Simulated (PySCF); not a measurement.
# ClH₈PSi₃: core binding energies at several levels of theory, part 2 of 4

PySCF 2.14.0. Atoms count from 0. Earlier steps stand in the parts before.

## (5) Core-electron binding energies: PBE0, X2C

The job: settings as JSON, then the geometry in Å.

```
{"job": {"kind": "xps", "xc": "PBE0"}, "charge": 0, "multiplicity": 1}
Si    -1.579347     1.001669    -0.762792
Si     0.026065     0.039505     0.643880
Si     2.207181     0.156159    -0.203869
P     -0.438851    -2.122903     1.151555
Cl    -0.009205     1.122969     2.434605
H     -1.606702     0.250529    -2.056731
H     -2.920140     0.901053    -0.110154
H     -1.260542     2.437102    -1.030717
H      3.171595    -0.416600     0.781961
H      2.283247    -0.622618    -1.479629
H      2.554093     1.583358    -0.478360
H     -1.836594    -1.882934     1.333493
H     -0.585831    -2.464054    -0.231545
```

Level: delta-SCF UKS PBE0, pcX-2 on the ionised atom, pcseg-1 elsewhere, spin-free X2C.

Output:

```text
ground state, core basis on atom 0 (Si), 172 functions
  cycle   1  E = -1677.87538163  |g| = 2.57e-01
  cycle   2  E = -1677.86608618  |g| = 3.09e-01
  cycle   3  E = -1677.89811599  |g| = 2.49e-02
  cycle   4  E = -1677.89830233  |g| = 1.11e-02
  cycle   5  E = -1677.89834589  |g| = 2.03e-03
  cycle   6  E = -1677.89835102  |g| = 5.40e-04
  cycle   7  E = -1677.89834965  |g| = 1.01e-04
  E(ground) = -1677.89835787 Eh
hole in Si 1s of atom 0
  cycle   1  E = -1609.03181888  |g| = 4.38e+00
  cycle   2  E = -1609.31536633  |g| = 1.94e+00
  cycle   3  E = -1609.86411196  |g| = 6.20e-01
  cycle   4  E = -1610.08157031  |g| = 2.46e-01
  cycle   5  E = -1610.12478029  |g| = 6.80e-02
  cycle   6  E = -1610.12767751  |g| = 1.57e-02
  cycle   7  E = -1610.12784032  |g| = 5.52e-03
  cycle   8  E = -1610.12786308  |g| = 6.13e-04
  cycle   9  E = -1610.12786154  |g| = 3.43e-04
  E(ion) = -1610.12790513 Eh   <S^2> = 0.7521   hole on atom = 1.000   binding energy = 1844.128 eV
hole in Si 2p of atom 0
  cycle   1  E = -1673.64101520  |g| = 1.22e+00
  cycle   2  E = -1673.58819919  |g| = 9.90e-01
  cycle   3  E = -1673.94739704  |g| = 2.19e-01
  cycle   4  E = -1673.98079551  |g| = 8.11e-02
  cycle   5  E = -1673.98527679  |g| = 2.46e-02
  cycle   6  E = -1673.98567499  |g| = 4.99e-03
  cycle   7  E = -1673.98569167  |g| = 1.04e-03
  cycle   8  E = -1673.98569414  |g| = 4.48e-04
  E(ion) = -1673.98572156 Eh   <S^2> = 0.7537   hole on atom = 1.002   binding energy = 106.468 eV
  2p3/2 = 106.254 eV   2p1/2 = 106.869 eV
ground state, core basis on atom 1 (Si), 172 functions
  cycle   1  E = -1677.90186354  |g| = 2.08e-01
  cycle   2  E = -1677.90184408  |g| = 2.86e-02
  cycle   3  E = -1677.90176477  |g| = 2.95e-02
  cycle   4  E = -1677.90201659  |g| = 3.09e-03
  cycle   5  E = -1677.90201913  |g| = 3.64e-04
  E(ground) = -1677.90155906 Eh
hole in Si 1s of atom 1
  cycle   1  E = -1608.99665833  |g| = 4.39e+00
  cycle   2  E = -1608.86730289  |g| = 2.19e+00
  cycle   3  E = -1609.40665943  |g| = 9.94e-01
  cycle   4  E = -1610.03301748  |g| = 3.42e-01
  cycle   5  E = -1610.10951393  |g| = 4.86e-02
  cycle   6  E = -1610.11049413  |g| = 2.45e-02
  cycle   7  E = -1610.11093940  |g| = 3.95e-03
  cycle   8  E = -1610.11094956  |g| = 7.76e-04
  cycle   9  E = -1610.11094939  |g| = 3.10e-04
  E(ion) = -1610.11039255 Eh   <S^2> = 0.7522   hole on atom = 1.000   binding energy = 1844.692 eV
hole in Si 2p of atom 1
  cycle   1  E = -1673.60929547  |g| = 1.24e+00
  cycle   2  E = -1673.25562011  |g| = 1.28e+00
  cycle   3  E = -1673.89322218  |g| = 3.30e-01
  cycle   4  E = -1673.96469899  |g| = 8.79e-02
  cycle   5  E = -1673.96939195  |g| = 2.36e-02
  cycle   6  E = -1673.96981586  |g| = 3.47e-03
  cycle   7  E = -1673.96982166  |g| = 8.98e-04
  cycle   8  E = -1673.96982224  |g| = 3.83e-04
  E(ion) = -1673.96927196 Eh   <S^2> = 0.7533   hole on atom = 1.002   binding energy = 107.003 eV
  2p3/2 = 106.744 eV   2p1/2 = 107.363 eV
ground state, core basis on atom 3 (P), 172 functions
  cycle   1  E = -1677.92957021  |g| = 2.42e-01
  cycle   2  E = -1677.92964758  |g| = 2.30e-02
  cycle   3  E = -1677.92966428  |g| = 1.34e-02
  cycle   4  E = -1677.92969004  |g| = 2.56e-03
  cycle   5  E = -1677.92969020  |g| = 2.68e-04
  E(ground) = -1677.92973507 Eh
hole in P 1s of atom 3
  cycle   1  E = -1597.85498543  |g| = 4.76e+00
  cycle   2  E = -1598.03270372  |g| = 2.07e+00
  cycle   3  E = -1598.58639571  |g| = 7.99e-01
  cycle   4  E = -1598.97032312  |g| = 2.43e-01
  cycle   5  E = -1599.00998617  |g| = 3.36e-02
  cycle   6  E = -1599.01064846  |g| = 1.34e-02
  cycle   7  E = -1599.01076684  |g| = 2.66e-03
  cycle   8  E = -1599.01076970  |g| = 1.07e-03
  cycle   9  E = -1599.01077199  |g| = 2.95e-04
  E(ion) = -1599.01078565 Eh   <S^2> = 0.7519   hole on atom = 1.000   binding energy = 2147.494 eV
hole in P 2p of atom 3
  cycle   1  E = -1672.52984438  |g| = 1.37e+00
  cycle   2  E = -1672.49140252  |g| = 1.08e+00
  cycle   3  E = -1672.89450461  |g| = 1.95e-01
  cycle   4  E = -1672.91976136  |g| = 7.02e-02
  cycle   5  E = -1672.92294356  |g| = 1.93e-02
  cycle   6  E = -1672.92317042  |g| = 4.17e-03
  cycle   7  E = -1672.92318495  |g| = 9.04e-04
  cycle   8  E = -1672.92318438  |g| = 2.74e-04
  E(ion) = -1672.92320448 Eh   <S^2> = 0.7529   hole on atom = 1.002   binding energy = 136.235 eV
  2p3/2 = 135.997 eV   2p1/2 = 136.878 eV
ground state, core basis on atom 4 (Cl), 172 functions
  cycle   1  E = -1678.02083244  |g| = 3.24e-01
  cycle   2  E = -1678.02096239  |g| = 3.22e-02
  cycle   3  E = -1678.02096880  |g| = 2.19e-02
  cycle   4  E = -1678.02107093  |g| = 4.75e-03
  cycle   5  E = -1678.02107827  |g| = 8.59e-04
  cycle   6  E = -1678.02107876  |g| = 1.29e-04
  E(ground) = -1678.02082783 Eh
hole in Cl 1s of atom 4
  cycle   1  E = -1572.93596786  |g| = 5.51e+00
  cycle   2  E = -1573.60246227  |g| = 1.99e+00
  cycle   3  E = -1574.07477694  |g| = 5.31e-01
  cycle   4  E = -1574.18439084  |g| = 1.55e-01
  cycle   5  E = -1574.19921294  |g| = 4.20e-02
  cycle   6  E = -1574.20030966  |g| = 8.14e-03
  cycle   7  E = -1574.20034805  |g| = 2.86e-03
  cycle   8  E = -1574.20035413  |g| = 2.47e-04
  E(ion) = -1574.19996963 Eh   <S^2> = 0.7512   hole on atom = 1.000   binding energy = 2825.109 eV
hole in Cl 2p of atom 4
  cycle   1  E = -1669.98713971  |g| = 1.66e+00
  cycle   2  E = -1670.12317627  |g| = 1.11e+00
  cycle   3  E = -1670.44927137  |g| = 1.44e-01
  cycle   4  E = -1670.46015412  |g| = 8.02e-02
  cycle   5  E = -1670.46476265  |g| = 1.84e-02
  cycle   6  E = -1670.46494145  |g| = 3.00e-03
  cycle   7  E = -1670.46494793  |g| = 5.84e-04
  cycle   8  E = -1670.46494694  |g| = 2.29e-04
  E(ion) = -1670.46457177 Eh   <S^2> = 0.7524   hole on atom = 1.001   binding energy = 205.616 eV
  2p3/2 = 204.972 eV   2p1/2 = 206.618 eV
```

Wall time 85 s (1 thread of Arm Neoverse V1, shared host); peak memory 0.79 GiB.

Binding energies by hole, beside the orbital energy of the ground state; the difference holds orbital relaxation and, for a density functional, its self-interaction error:

```
       hole  stands for                    environment  ΔSCF (eV; 2p as the shell's mean)  −ε (eV)   ⟨S²⟩
Si1s on Si0    Si0, Si2      silicon bonded to Si, 3 H                            1844.13   1806.9  0.752
Si2p on Si0    Si0, Si2      silicon bonded to Si, 3 H                             106.46     99.8  0.754
Si1s on Si1         Si1  silicon bonded to Cl, P, 2 Si                            1844.69   1808.0  0.752
Si2p on Si1         Si1  silicon bonded to Cl, P, 2 Si                             106.95    100.8  0.753
  P1s on P3          P3   phosphorus bonded to Si, 2 H                            2147.49   2106.8  0.752
  P2p on P3          P3   phosphorus bonded to Si, 2 H                             136.29    129.3  0.753
Cl1s on Cl4         Cl4          chlorine bonded to Si                            2825.11   2777.0  0.751
Cl2p on Cl4         Cl4          chlorine bonded to Si                             205.52    197.4  0.752
```

Each hole run stands for the others of its class of like atoms.

With the spin-orbit splitting: Si0 2p3/2 106.25, 2p1/2 106.87 eV; Si1 2p3/2 106.74, 2p1/2 107.36 eV; P3 2p3/2 136.00, 2p1/2 136.88 eV; Cl4 2p3/2 204.97, 2p1/2 206.62 eV. The table gives each 2p level as the mean over the whole 2p shell (two parts 2p3/2, one part 2p1/2), which differs a little from the single hole in the log.

## (6) Core-electron binding energies: PBE, X2C

Same as in step 5 but for these lines:

```diff
@@ -1,2 +1,2 @@
-{"job": {"kind": "xps", "xc": "PBE0"}, "charge": 0, "multiplicity": 1}
+{"job": {"kind": "xps", "xc": "PBE"}, "charge": 0, "multiplicity": 1}
 Si    -1.579347     1.001669    -0.762792
```

Method: delta-SCF UKS PBE, pcX-2 on the ionised atom, pcseg-1 elsewhere, spin-free X2C.

Output:

```text
ground state, core basis on atom 0 (Si), 172 functions
  cycle   1  E = -1677.72795364  |g| = 2.72e-01
  cycle   2  E = -1677.69475210  |g| = 4.16e-01
  cycle   3  E = -1677.75162276  |g| = 6.15e-02
  cycle   4  E = -1677.75300061  |g| = 2.10e-02
  cycle   5  E = -1677.75315456  |g| = 4.86e-03
  cycle   6  E = -1677.75316480  |g| = 1.79e-03
  cycle   7  E = -1677.75316539  |g| = 2.65e-04
  E(ground) = -1677.75313020 Eh
hole in Si 1s of atom 0
  cycle   1  E = -1608.92019806  |g| = 4.42e+00
  cycle   2  E = -1606.73566365  |g| = 2.96e+00
  cycle   3  E = -1600.48038713  |g| = 2.41e+00
  cycle   4  E = -1606.85292404  |g| = 1.53e+00
  cycle   5  E = -1609.81598650  |g| = 4.97e-01
  cycle   6  E = -1609.95220264  |g| = 3.03e-01
  cycle   7  E = -1610.01672683  |g| = 1.13e-01
  cycle   8  E = -1610.02386943  |g| = 4.99e-02
  cycle   9  E = -1610.02566423  |g| = 1.25e-02
  cycle  10  E = -1610.02578124  |g| = 3.73e-03
  cycle  11  E = -1610.02579194  |g| = 1.13e-03
  cycle  12  E = -1610.02579466  |g| = 3.18e-04
  E(ion) = -1610.02580381 Eh   <S^2> = 0.7516   hole on atom = 1.000   binding energy = 1842.954 eV
hole in Si 2p of atom 0
  cycle   1  E = -1673.50539693  |g| = 1.23e+00
  cycle   2  E = -1672.32619420  |g| = 1.69e+00
  cycle   3  E = -1673.64291712  |g| = 4.89e-01
  cycle   4  E = -1673.81515694  |g| = 2.28e-01
  cycle   5  E = -1673.84742458  |g| = 9.30e-02
  cycle   6  E = -1673.85338643  |g| = 2.49e-02
  cycle   7  E = -1673.85384506  |g| = 6.98e-03
  cycle   8  E = -1673.85387961  |g| = 2.39e-03
  cycle   9  E = -1673.85388296  |g| = 7.48e-04
  cycle  10  E = -1673.85388337  |g| = 1.42e-04
  E(ion) = -1673.85387591 Eh   <S^2> = 0.7523   hole on atom = 1.002   binding energy = 106.104 eV
  2p3/2 = 105.885 eV   2p1/2 = 106.508 eV
ground state, core basis on atom 1 (Si), 172 functions
  cycle   1  E = -1677.75580705  |g| = 2.66e-01
  cycle   2  E = -1677.75551312  |g| = 5.04e-02
  cycle   3  E = -1677.75456333  |g| = 6.94e-02
  cycle   4  E = -1677.75605547  |g| = 9.87e-03
  cycle   5  E = -1677.75609058  |g| = 1.67e-03
  cycle   6  E = -1677.75608962  |g| = 2.81e-04
  E(ground) = -1677.75544844 Eh
hole in Si 1s of atom 1
  cycle   1  E = -1608.88625133  |g| = 4.42e+00
  cycle   2  E = -1607.62663512  |g| = 2.82e+00
  cycle   3  E = -1608.06876581  |g| = 1.52e+00
  cycle   4  E = -1609.71456103  |g| = 6.68e-01
  cycle   5  E = -1609.98904008  |g| = 1.72e-01
  cycle   6  E = -1609.99714314  |g| = 1.24e-01
  cycle   7  E = -1610.00843238  |g| = 2.60e-02
  cycle   8  E = -1610.00892852  |g| = 7.97e-03
  cycle   9  E = -1610.00897627  |g| = 2.99e-03
  cycle  10  E = -1610.00898192  |g| = 5.13e-04
  cycle  11  E = -1610.00898267  |g| = 8.73e-05
  E(ion) = -1610.00822332 Eh   <S^2> = 0.7516   hole on atom = 1.000   binding energy = 1843.496 eV
hole in Si 2p of atom 1
  cycle   1  E = -1673.47448263  |g| = 1.25e+00
  cycle   2  E = -1672.33758314  |g| = 1.80e+00
  cycle   3  E = -1673.65312100  |g| = 4.99e-01
  cycle   4  E = -1673.80940235  |g| = 2.03e-01
  cycle   5  E = -1673.83324985  |g| = 7.20e-02
  cycle   6  E = -1673.83746679  |g| = 1.30e-02
  cycle   7  E = -1673.83756510  |g| = 4.36e-03
  cycle   8  E = -1673.83757698  |g| = 1.81e-03
  cycle   9  E = -1673.83758057  |g| = 3.54e-04
  E(ion) = -1673.83682797 Eh   <S^2> = 0.7520   hole on atom = 1.002   binding energy = 106.631 eV
  2p3/2 = 106.361 eV   2p1/2 = 106.988 eV
ground state, core basis on atom 3 (P), 172 functions
  cycle   1  E = -1677.78424609  |g| = 3.09e-01
  cycle   2  E = -1677.78431436  |g| = 3.79e-02
  cycle   3  E = -1677.78424704  |g| = 3.00e-02
  cycle   4  E = -1677.78442256  |g| = 9.65e-03
  cycle   5  E = -1677.78445337  |g| = 1.32e-03
  cycle   6  E = -1677.78445662  |g| = 3.27e-04
  E(ground) = -1677.78447591 Eh
hole in P 1s of atom 3
  cycle   1  E = -1597.74803868  |g| = 4.79e+00
  cycle   2  E = -1594.75226078  |g| = 3.14e+00
  cycle   3  E = -1589.15796607  |g| = 2.44e+00
  cycle   4  E = -1597.18380594  |g| = 1.22e+00
  cycle   5  E = -1598.37535678  |g| = 8.80e-01
  cycle   6  E = -1598.82496383  |g| = 3.46e-01
  cycle   7  E = -1598.90539165  |g| = 1.07e-01
  cycle   8  E = -1598.91172122  |g| = 3.87e-02
  cycle   9  E = -1598.91275435  |g| = 9.62e-03
  cycle  10  E = -1598.91281446  |g| = 3.22e-03
  cycle  11  E = -1598.91282100  |g| = 1.04e-03
  cycle  12  E = -1598.91282088  |g| = 2.63e-04
  E(ion) = -1598.91280296 Eh   <S^2> = 0.7514   hole on atom = 1.000   binding energy = 2146.208 eV
hole in P 2p of atom 3
  cycle   1  E = -1672.39623411  |g| = 1.38e+00
  cycle   2  E = -1670.21645069  |g| = 1.99e+00
  cycle   3  E = -1672.38276420  |g| = 6.83e-01
  cycle   4  E = -1672.77763775  |g| = 1.56e-01
  cycle   5  E = -1672.78609504  |g| = 9.14e-02
  cycle   6  E = -1672.79213111  |g| = 2.80e-02
  cycle   7  E = -1672.79266492  |g| = 8.09e-03
  cycle   8  E = -1672.79270452  |g| = 4.01e-03
  cycle   9  E = -1672.79271726  |g| = 9.89e-04
  cycle  10  E = -1672.79271619  |g| = 1.71e-04
  E(ion) = -1672.79270316 Eh   <S^2> = 0.7517   hole on atom = 1.002   binding energy = 135.833 eV
  2p3/2 = 135.602 eV   2p1/2 = 136.494 eV
ground state, core basis on atom 4 (Cl), 172 functions
  cycle   1  E = -1677.87639986  |g| = 4.13e-01
  cycle   2  E = -1677.87644703  |g| = 5.13e-02
  cycle   3  E = -1677.87623063  |g| = 4.72e-02
  cycle   4  E = -1677.87676262  |g| = 1.09e-02
  cycle   5  E = -1677.87680304  |g| = 2.50e-03
  cycle   6  E = -1677.87680575  |g| = 6.00e-04
  cycle   7  E = -1677.87680563  |g| = 9.26e-05
  E(ground) = -1677.87647025 Eh
hole in Cl 1s of atom 4
  cycle   1  E = -1572.83583174  |g| = 5.56e+00
  cycle   2  E = -1571.83093687  |g| = 2.70e+00
  cycle   3  E = -1563.84465200  |g| = 2.74e+00
  cycle   4  E = -1573.97954325  |g| = 3.86e-01
  cycle   5  E = -1574.04631616  |g| = 2.79e-01
  cycle   6  E = -1574.10486204  |g| = 8.75e-02
  cycle   7  E = -1574.10975645  |g| = 3.23e-02
  cycle   8  E = -1574.11050449  |g| = 5.84e-03
  cycle   9  E = -1574.11053302  |g| = 2.62e-03
  cycle  10  E = -1574.11053772  |g| = 8.25e-04
  cycle  11  E = -1574.11053743  |g| = 2.01e-04
  E(ion) = -1574.11002230 Eh   <S^2> = 0.7509   hole on atom = 1.000   binding energy = 2823.629 eV
hole in Cl 2p of atom 4
  cycle   1  E = -1669.85453779  |g| = 1.67e+00
  cycle   2  E = -1669.09917933  |g| = 1.67e+00
  cycle   3  E = -1670.11923176  |g| = 5.04e-01
  cycle   4  E = -1670.29713075  |g| = 2.27e-01
  cycle   5  E = -1670.33091645  |g| = 9.75e-02
  cycle   6  E = -1670.33647367  |g| = 1.94e-02
  cycle   7  E = -1670.33674939  |g| = 4.66e-03
  cycle   8  E = -1670.33676801  |g| = 1.74e-03
  cycle   9  E = -1670.33676867  |g| = 3.47e-04
  E(ion) = -1670.33626381 Eh   <S^2> = 0.7514   hole on atom = 1.001   binding energy = 205.179 eV
  2p3/2 = 204.508 eV   2p1/2 = 206.168 eV
```

Run time: 39 s. Hardware: 1 thread of Arm Neoverse V1, shared host; peak memory 0.63 GiB.

Binding energies by hole, beside the orbital energy of the ground state; the difference holds orbital relaxation and, for a density functional, its self-interaction error:

```csv
hole,stands for,environment,ΔSCF (eV; 2p as the shell's mean),−ε (eV),⟨S²⟩
Si1s on Si0,"Si0, Si2","silicon bonded to Si, 3 H",1842.95,1783.7,0.752
Si2p on Si0,"Si0, Si2","silicon bonded to Si, 3 H",106.09,94.3,0.752
Si1s on Si1,Si1,"silicon bonded to Cl, P, 2 Si",1843.50,1784.7,0.752
Si2p on Si1,Si1,"silicon bonded to Cl, P, 2 Si",106.57,95.2,0.752
P1s on P3,P3,"phosphorus bonded to Si, 2 H",2146.21,2081.7,0.751
P2p on P3,P3,"phosphorus bonded to Si, 2 H",135.90,123.2,0.752
Cl1s on Cl4,Cl4,chlorine bonded to Si,2823.63,2748.4,0.751
Cl2p on Cl4,Cl4,chlorine bonded to Si,205.06,190.1,0.751
```

Each hole run stands for the others of its class of like atoms.

With the spin-orbit splitting: Si0 2p3/2 105.89, 2p1/2 106.51 eV; Si1 2p3/2 106.36, 2p1/2 106.99 eV; P3 2p3/2 135.60, 2p1/2 136.49 eV; Cl4 2p3/2 204.51, 2p1/2 206.17 eV. The table gives each 2p level as the mean over the whole 2p shell (two parts 2p3/2, one part 2p1/2), which differs a little from the single hole in the log.

[end of part 2 of 4]
